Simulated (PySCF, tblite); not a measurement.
# C6H5BBrF: geometry, infrared bands and NMR shifts

What infrared bands and NMR shifts should C6H5BBrF (`CC#C[C@@H](Br)C#CBF`) show?

Computed with tblite 0.8.0 and PySCF 2.14.0, with density-fitted response routines of our own, on a single molecule in the gas phase. Atoms are numbered from 0 throughout.

## 1. The molecule as given

14 atoms, charge 0, multiplicity 1; geometry from: force field or distance geometry start.

Bonds of the start (Å): C0–C1 1.45, C1–C2 1.22, C2–C3 1.45, C3–Br4 1.92, C3–C5 1.46, C5–C6 1.21, C6–B7 1.54, B7–F8 1.44, C0–H9 1.12, C0–H10 1.11, C0–H11 1.11, C3–H12 1.12, B7–H13 1.18.

## 2. Geometry optimisation with GFN2-xTB

What the job is given:

```
{"job": {"kind": "relax", "xc": "GFN2-xTB", "basis": "xTB"}, "charge": 0, "multiplicity": 1}
C     -3.224300     0.031400    -0.466300
C     -1.853300    -0.433100    -0.483700
C     -0.697600    -0.829800    -0.477800
C      0.678200    -1.291100    -0.498200
Br     1.258500    -1.564800    -2.308100
C      1.535800    -0.308800     0.155800
C      2.251400     0.510100     0.688800
B      3.159000     1.549000     1.375400
F      2.584600     2.750900     1.913900
H     -3.870900    -0.689600     0.092900
H     -3.285700     1.023700     0.028600
H     -3.603300     0.120600    -1.507000
H      0.739100    -2.258800     0.070200
H      4.327900     1.389600     1.378400
```

Command:

```bash
$ OMP_NUM_THREADS=1 python probes_run.py task.json out
```

This one command runs all jobs of the session in turn.

Standard output:

```text
step      E/eV     max force
  0    -689.86868    3.262
  1    -689.99398    6.371
  2    -690.14966    3.197
  3    -690.22407    1.114
  4    -690.24530    0.854
  5    -690.25119    1.247
  6    -690.26306    0.205
  7    -690.26567    0.162
  8    -690.26890    0.212
  9    -690.26980    0.127
 10    -690.27029    0.049
 11    -690.27050    0.046
 12    -690.27074    0.061
 13    -690.27098    0.053
 14    -690.27120    0.031
 15    -690.27136    0.031
 16    -690.27150    0.033
 17    -690.27165    0.041
 18    -690.27181    0.033
 19    -690.27192    0.024
 20    -690.27198    0.018
 21    -690.27202    0.022
 22    -690.27208    0.022
 23    -690.27214    0.023
 24    -690.27220    0.023
 25    -690.27226    0.022
 26    -690.27235    0.028
 27    -690.27249    0.035
 28    -690.27269    0.042
 29    -690.27288    0.032
 30    -690.27300    0.026
 31    -690.27306    0.019
 32    -690.27312    0.019
 33    -690.27318    0.020
 34    -690.27323    0.021
 35    -690.27329    0.021
 36    -690.27334    0.019
 37    -690.27339    0.021
 38    -690.27345    0.016
 39    -690.27349    0.018
 40    -690.27353    0.018
 41    -690.27357    0.017
 42    -690.27362    0.019
 43    -690.27369    0.022
 44    -690.27378    0.027
 45    -690.27386    0.021
 46    -690.27391    0.018
 47    -690.27395    0.017
 48    -690.27401    0.026
 49    -690.27412    0.038
 50    -690.27430    0.043
 51    -690.27450    0.033
 52    -690.27468    0.034
 53    -690.27485    0.035
 54    -690.27505    0.056
 55    -690.27519    0.081
 56    -690.27548    0.058
 57    -690.27569    0.039
 58    -690.27599    0.062
 59    -690.27615    0.057
 60    -690.27663    0.065
 61    -690.27720    0.045
 62    -690.27747    0.037
 63    -690.27774    0.035
 64    -690.27798    0.044
 65    -690.27431    0.453
 66    -690.27829    0.079
 67    -690.27844    0.029
 68    -690.27870    0.032
 69    -690.27880    0.034
 70    -690.27893    0.027
 71    -690.27907    0.031
 72    -690.27926    0.036
 73    -690.27942    0.031
 74    -690.27952    0.025
 75    -690.27962    0.026
 76    -690.27973    0.042
 77    -690.27987    0.036
 78    -690.28010    0.028
 79    -690.28024    0.025
 80    -690.28037    0.027
 81    -690.28047    0.025
 82    -690.28053    0.030
 83    -690.28055    0.041
 84    -690.28061    0.021
 85    -690.28067    0.018
 86    -690.28078    0.032
 87    -690.28089    0.031
 88    -690.28099    0.024
 89    -690.28108    0.020
 90    -690.28118    0.016
 91    -690.28124    0.009
```

Relaxation path: (not every step is listed)

```csv
step,energy from step 0 (eV),largest force (eV/Å)
0,0.0000,3.2623
1,-0.1253,6.3713
2,-0.2810,3.1967
3,-0.3554,1.1141
4,-0.3766,0.8539
5,-0.3825,1.2472
6,-0.3944,0.2046
7,-0.3970,0.1624
8,-0.4002,0.2115
15,-0.4027,0.0313
22,-0.4034,0.0220
29,-0.4042,0.0318
36,-0.4047,0.0194
43,-0.4050,0.0216
50,-0.4056,0.0429
57,-0.4070,0.0395
64,-0.4093,0.0442
71,-0.4104,0.0314
78,-0.4114,0.0282
85,-0.4120,0.0185
86,-0.4121,0.0319
87,-0.4122,0.0308
88,-0.4123,0.0245
89,-0.4124,0.0196
90,-0.4125,0.0158
91,-0.4126,0.0093
```

Distances of close pairs at the start and the end, largest changes first:

```csv
bond,before (Å),after (Å),change (Å)
B7–F8,1.437,1.316,-0.121
C3–Br4,1.920,2.039,+0.118
C6–B7,1.541,1.510,-0.031
C3–H12,1.124,1.095,-0.029
C0–H9,1.118,1.090,-0.029
C3–C5,1.459,1.437,-0.022
C1–C2,1.222,1.200,-0.022
C0–H11,1.111,1.089,-0.022
```

The next job starts from the end point, and lists it.

## 3. Harmonic vibrations with GFN2-xTB

What the job is given:

```
{"job": {"kind": "ir", "xc": "GFN2-xTB", "basis": "xTB"}, "charge": 0, "multiplicity": 1}
C     -3.262920     0.009670    -0.553835
C     -1.885887    -0.410470    -0.473257
C     -0.748725    -0.781707    -0.378369
C      0.620053    -1.225845    -0.336872
Br     1.259756    -1.622381    -2.231605
C      1.502910    -0.258353     0.253899
C      2.265422     0.558356     0.715162
B      3.224830     1.564068     1.305874
F      2.887536     2.214881     2.398276
H     -3.903123    -0.707174    -0.040543
H     -3.382831     0.990234    -0.095089
H     -3.564128     0.067585    -1.599232
H      0.712154    -2.194383     0.164893
H      4.274275     1.795048     0.833598
```

Standard output:

```text
mode    cm-1     km/mol
  1     -25.1      0.01
  2      19.8      2.38
  3      41.6      0.93
  4      79.2      1.18
  5      87.4      0.64
  6     130.5      0.12
  7     170.6      1.04
  8     249.8      5.07
  9     254.5      2.87
 10     304.4      0.91
 11     325.7      2.00
 12     379.9      7.20
 13     416.9      4.31
 14     508.5     15.13
 15     588.5      3.40
 16     713.7    100.61
 17     759.4     35.99
 18     815.8      6.40
 19    1016.6      7.58
 20    1022.3      3.87
 21    1025.0     31.80
 22    1092.3     29.80
 23    1111.6     29.91
 24    1164.4     10.34
 25    1252.9    120.31
 26    1306.1    412.43
 27    1386.9      5.98
 28    1444.4      7.59
 29    1444.9      7.71
 30    2292.2    124.25
 31    2393.3     95.46
 32    2618.0    115.81
 33    2908.9      1.89
 34    3008.8     14.96
 35    3011.8     12.52
 36    3016.9     15.10
```

The strongest bands and the atoms that carry them (share of the mass-weighted mode):

```csv
cm⁻¹,km/mol,atoms
714,100.6,"H13 52 %, B7 39 %"
759,36.0,"C3 45 %, B7 24 %"
1025,31.8,H13 72 %
1253,120.3,"C3 32 %, B7 16 %, C2 13 %, C1 13 %"
1306,412.4,"B7 52 %, C3 14 %, F8 12 %"
2292,124.2,"C5 51 %, C6 48 %"
2393,95.5,"C1 50 %, C2 48 %"
2618,115.8,H13 92 %
```

## 4. NMR shieldings: PBE0/pcSseg-1

The job, as its differences from that of step 3:

```diff
@@ -1,2 +1,2 @@
-{"job": {"kind": "ir", "xc": "GFN2-xTB", "basis": "xTB"}, "charge": 0, "multiplicity": 1}
+{"job": {"kind": "nmr", "xc": "PBE0", "basis": "pcSseg-1"}, "charge": 0, "multiplicity": 1}
 C     -3.262920     0.009670    -0.553835
```

Method: GIAO PBE0/pcSseg-1 NMR shielding, non-relativistic, gas phase.

Standard output:

```text
coarse grid: 61256 points
cycle   1  E = -2929.3083975647  dE =  2.685e-02  |g| = 9.041e-01  |ddm| = 4.396e+00
cycle   2  E = -2929.2110924277  dE =  9.731e-02  |g| = 9.896e-01  |ddm| = 1.430e+00
cycle   3  E = -2929.3512026453  dE = -1.401e-01  |g| = 4.284e-01  |ddm| = 9.886e-01
cycle   4  E = -2929.3889182682  dE = -3.772e-02  |g| = 1.703e-01  |ddm| = 4.152e-01
cycle   5  E = -2929.3954190130  dE = -6.501e-03  |g| = 3.229e-02  |ddm| = 1.353e-01
cycle   6  E = -2929.3955741704  dE = -1.552e-04  |g| = 8.107e-03  |ddm| = 2.957e-02
cycle   7  E = -2929.3955885489  dE = -1.438e-05  |g| = 2.663e-03  |ddm| = 1.089e-02
cycle   8  E = -2929.3955898646  dE = -1.316e-06  |g| = 1.302e-03  |ddm| = 3.018e-03
final grid: 130000 points
cycle   9  E = -2929.3956019343  dE =  1.164e-06  |g| = 2.576e-03  |ddm| = 3.679e-03
cycle  10  E = -2929.3955968142  dE =  5.120e-06  |g| = 5.269e-03  |ddm| = 5.796e-03
cycle  11  E = -2929.3956035181  dE = -6.704e-06  |g| = 2.182e-04  |ddm| = 3.864e-03
cycle  12  E = -2929.3956035288  dE = -1.067e-08  |g| = 4.536e-05  |ddm| = 2.405e-04
cycle  13  E = -2929.3956035292  dE = -3.997e-10  |g| = 1.734e-05  |ddm| = 4.675e-05
converged SCF energy = -2929.3956035292

GIAO shielding tensors (ppm)
atom      isotropic    diamagn.    paramagn.     s11        s22        s33       span
  0 C      181.732     254.054     -72.321    174.116    174.696    196.385     22.269
  1 C       88.126     265.794    -177.668     15.248     20.107    229.023    213.775
  2 C      106.923     263.272    -156.350      9.928     30.497    280.343    270.415
  3 C      147.188     238.129     -90.940    124.983    147.130    169.452     44.469
  4 Br    1543.634    3121.937   -1578.303    464.770   1141.616   3024.515   2559.744
  5 C       71.269     269.217    -197.948    -15.951     -9.758    239.518    255.469
  6 C       86.130     256.461    -170.331     11.578     15.957    230.854    219.276
  7 B       61.085     194.157    -133.072     21.034     66.022     96.200     75.165
  8 F      180.254     469.268    -289.014    -39.133     79.979    499.915    539.047
  9 H       29.614      27.197       2.418     24.382     27.652     36.809     12.426
 10 H       29.570      30.757      -1.188     24.328     27.910     36.471     12.143
 11 H       29.541      27.524       2.017     24.377     28.106     36.140     11.763
 12 H       26.318      26.060       0.258     22.018     24.629     32.307     10.289
 13 H       26.749      28.144      -1.395     24.627     25.919     29.701      5.074
```

Wall time 44 s (1 thread of Intel Xeon Platinum 8259CL at 2.50GHz, shared host); peak memory 1 GiB.

Shifts follow as δ = σ(reference) − σ, with reference shieldings (ppm) from runs at the same level and on the same kind of geometry: 1H TMS 31.72, 13C TMS 186.9, 19F CFCl3 170.9, 11B BF3·OEt2 100.1, 79Br HBr 2622. The references are single molecules in the gas phase, so shifts against H2O, NH3, PH3, H3PO4 or CFCl3 are not on the usual liquid scales and can be off by tens of ppm. Atoms listed in one row are averaged.

```csv
atoms,environment,σ (ppm),δ (ppm),δ scaled to CDCl3
C5,alkyne carbon,71.3,115.7,111.0
C6,alkyne carbon,86.1,100.8,96.5
C1,alkyne carbon,88.1,98.8,94.5
C2,alkyne carbon,106.9,80.0,76.2
C3,propargylic sp3 CH bonded to Br,147.2,39.7,22.0
C0,propargylic methyl carbon,181.7,5.2,3.2
H12,hydrogen on a propargylic sp3 CH bonded to Br,26.32,5.40,5.20
H13,"hydrogen on a boron bonded to C, F",26.75,4.97,–
"H9, H10, H11",hydrogen on a propargylic methyl carbon,29.58,2.14,2.12
Br4,bromine bonded to C,1544,1078,–
B7,"boron bonded to C, F, H",61.1,39.0,–
F8,fluorine bonded to B,180.3,-9.3,–
```

The scaled column applies a straight-line fit of computed shieldings to shifts measured in CDCl3, with any fitted terms for Cl, Br or S neighbours, and one for carbons that bear F (root-mean-square error 0.16 ppm for H, 1.9 ppm for C).

Charges from the same density, by scheme (e):

```csv
atoms,Mulliken,IAO,Hirshfeld,ESP fit
C0,-0.19,-0.44,-0.09,-0.53
C1,-0.26,0.01,-0.02,0.03
C2,0.16,-0.08,-0.08,0.15
C3,-0.42,-0.14,0.02,-0.81
Br4,-0.09,-0.07,-0.06,0.00
C5,0.25,0.04,-0.01,0.42
C6,-0.25,-0.17,-0.12,-0.50
B7,0.47,0.40,0.24,0.73
F8,-0.27,-0.29,-0.12,-0.29
```

Mayer bond orders: C0–C1 1.23, C1–C2 2.56, C2–C3 0.98, C3–Br4 1.08, C3–C5 0.93, C5–C6 2.47, C6–B7 1.09, B7–F8 1.16.

## 5. Outcome

```
                                                              quantity                                    value
                             strongest single infrared mode (GFN2-xTB)                    1306 cm⁻¹, 412 km/mol
                                          zero-point energy (GFN2-xTB)                            54.8 kcal/mol
                                13C shifts against TMS (PBE0/pcSseg-1)  115.7, 100.8, 98.8, 80.0, 39.7, 5.2 ppm
1H shifts against TMS (PBE0/pcSseg-1, means over atoms taken as alike)                     5.40, 4.97, 2.14 ppm
                               79Br shifts against HBr (PBE0/pcSseg-1)                                 1078 ppm
                           11B shifts against BF3·OEt2 (PBE0/pcSseg-1)                                 39.0 ppm
                              19F shifts against CFCl3 (PBE0/pcSseg-1)                                 -9.3 ppm
```

**Reading.** Over 91 steps the energy fell by 0.413 eV; of the close pairs, B7–F8 changed most, 1.437 to 1.316 Å. The lowest mode is imaginary (25i cm⁻¹), so the xTB geometry is not a minimum. The strongest single mode, at 1306 cm⁻¹, moves mainly B7. Unscaled tight-binding wavenumbers are off by several per cent, some by more. Its intensities can rank the bands wrongly. C3 stands next to heavy halogen, whose spin-orbit shielding this run leaves out, so the computed shift lies too far downfield, most of all for carbon beside Br or I. H12 (hydrogen on a propargylic sp3 CH bonded to Br) lies farthest downfield among hydrogen, at 5.40 ppm; its carbon carries Br, an electronegative neighbour. At PBE0/pcSseg-1: The widest tensor belongs to Br4: span 2560 ppm, with a paramagnetic part of -1578 ppm. Spin-orbit coupling is left out, which matters for shieldings and couplings at and beside the heavy atoms.
